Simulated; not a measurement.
# Cu (Fm-3m): convergence test of the plane-wave cutoff

How high a cutoff does Cu (Fm-3m) need? Wanted for Cu (Fm-3m): a convergence test of the plane-wave cutoff.

All numbers are computed with an electronic-structure code through its Python package. Level of theory: DFT r2SCAN, plane waves, PAW.

## Step 1: Starting point

Symmetry: Fm-3m, No. 225, cubic system. The conventional cell has a = 3.615 Å, b = 3.615 Å, c = 3.615 Å, α = 90.00°, β = 90.00°, γ = 90.00°. Cu (site symmetry m-3m) is surrounded by 12 Cu at 2.56 Å.

The script holds or builds the structure itself.

## Step 2: The script

Input file ecut_cu.py:

```python
# -*- coding: utf-8 -*-
"""Convergence of Cu with the plane-wave cutoff."""

from dataclasses import dataclass

import dft as az
import matplotlib.pyplot as plt
from pymatgen.core import Lattice, Structure
from pymatgen.io.ase import AseAtomsAdaptor


@dataclass(frozen=True)
class Settings:
    tolerance: float = 1e-10
    k_density: float = 5.1
    xc: str = "r2SCAN"


cfg = Settings()

pmg_structure = Structure(
    Lattice([(0.0, 1.8075, 1.8075), (1.8075, 0.0, 1.8075), (1.8075, 1.8075, 0.0)]),
    ["Cu"],
    [
        (0.0, 0.0, 0.0),
    ],
)
structure = az.Crystal.from_ase(AseAtomsAdaptor.get_atoms(pmg_structure))

model = structure.calculation()
model = model.occupations(az.OccupationsMethod.FERMI_DIRAC, width=100 * az.meV)
model = model.scf(tolerance=cfg.tolerance)
model = model.kpoints(density=cfg.k_density)
model = model.functional(cfg.xc)

rows = []
for value in [250, 300, 350, 400, 450]:
    data = model.basis(value).run(threads=1).report
    rows.append((value, data["free_energy_ev"] / len(data["lattice"]["sites"]), data["n_iterations"], data["n_pw"]))

print(" cutoff (eV)   F/atom (eV)    iterations   plane waves")
for row in rows:
    print(f"{str(row[0]):>12s}  {row[1]:12.5f}  {row[2]:12d}  {row[3]:12d}")

# differences from the last row
for row in rows[:-1]:
    shift = 1000 * (row[1] - rows[-1][1])
    print(f"{row[0]}: {shift:+.2f} meV/atom" + ("  (within 2 meV)" if abs(shift) < 2 else ""))
plt.figure(figsize=(4.5, 3))
plt.plot([str(row[0]) for row in rows], [1000 * (row[1] - rows[-1][1]) for row in rows], "o-")
plt.xlabel("cutoff (eV)")
plt.ylabel("F - F(last) (meV/atom)")
plt.tight_layout()
plt.savefig("ecut.png", dpi=100)
```

## Step 3: Running it

Run with:

```
> python ecut_cu.py
```

Standard output:

```text
DeckWarning: basis.ecutwfc = 250 eV is below the records' recommended 500 eV, and the density's cutoff is lower with it unless basis.ecutrho_ratio is high enough to keep the records' density cutoff: compare with a run at a higher cutoff
DeckWarning: basis.ecutwfc = 300 eV is below the records' recommended 500 eV, and the density's cutoff is lower with it unless basis.ecutrho_ratio is high enough to keep the records' density cutoff: compare with a run at a higher cutoff
DeckWarning: basis.ecutwfc = 350 eV is below the records' recommended 500 eV, and the density's cutoff is lower with it unless basis.ecutrho_ratio is high enough to keep the records' density cutoff: compare with a run at a higher cutoff
DeckWarning: basis.ecutwfc = 400 eV is below the records' recommended 500 eV, and the density's cutoff is lower with it unless basis.ecutrho_ratio is high enough to keep the records' density cutoff: compare with a run at a higher cutoff
DeckWarning: basis.ecutwfc = 450 eV is below the records' recommended 500 eV, and the density's cutoff is lower with it unless basis.ecutrho_ratio is high enough to keep the records' density cutoff: compare with a run at a higher cutoff
 cutoff (eV)   F/atom (eV)    iterations   plane waves
         250   -6628.77755             8           113
         300   -6630.99276             8           137
         350   -6631.22470             8           169
         400   -6631.23335             8           181
         450   -6631.23544             8           259
250: +2457.89 meV/atom
300: +242.68 meV/atom
350: +10.74 meV/atom
400: +2.09 meV/atom
```

(Warnings from the package without file and line.)

Wall time 9.8 s (1 thread of Arm Neoverse V2, shared host); peak memory 0.45 GiB.

## Step 4: What each run gave

The 5 runs, in the order started:

```csv
run,cutoff (eV),energy from run 5 (meV/atom),SCF cycles,CPU time (s)
1,250,2457.89,8,1.3
2,300,242.68,8,1.2
3,350,10.74,8,1.7
4,400,2.09,8,1.9
5,450,0.00,8,2
```

Energies are free energies F = E - TS of the smeared occupations. 

## Step 5: Results

| quantity | value |
| --- | --- |
| runs compared | 5 |
| last run but one, from the last | +2.09 meV/atom |
| within 5 meV/atom of the last run from | 400 |

What this shows: Runs 1, 2, 3, 4, 5: each has a cutoff under the recommended one, so what rests on them isn't a property of the system. From cutoff 400 eV on it stays within 5 meV/atom of the last run, but not within 1. The energy falls with every larger basis, as the variational principle has it. Shifts are counted from the last row, which is itself no proven limit.
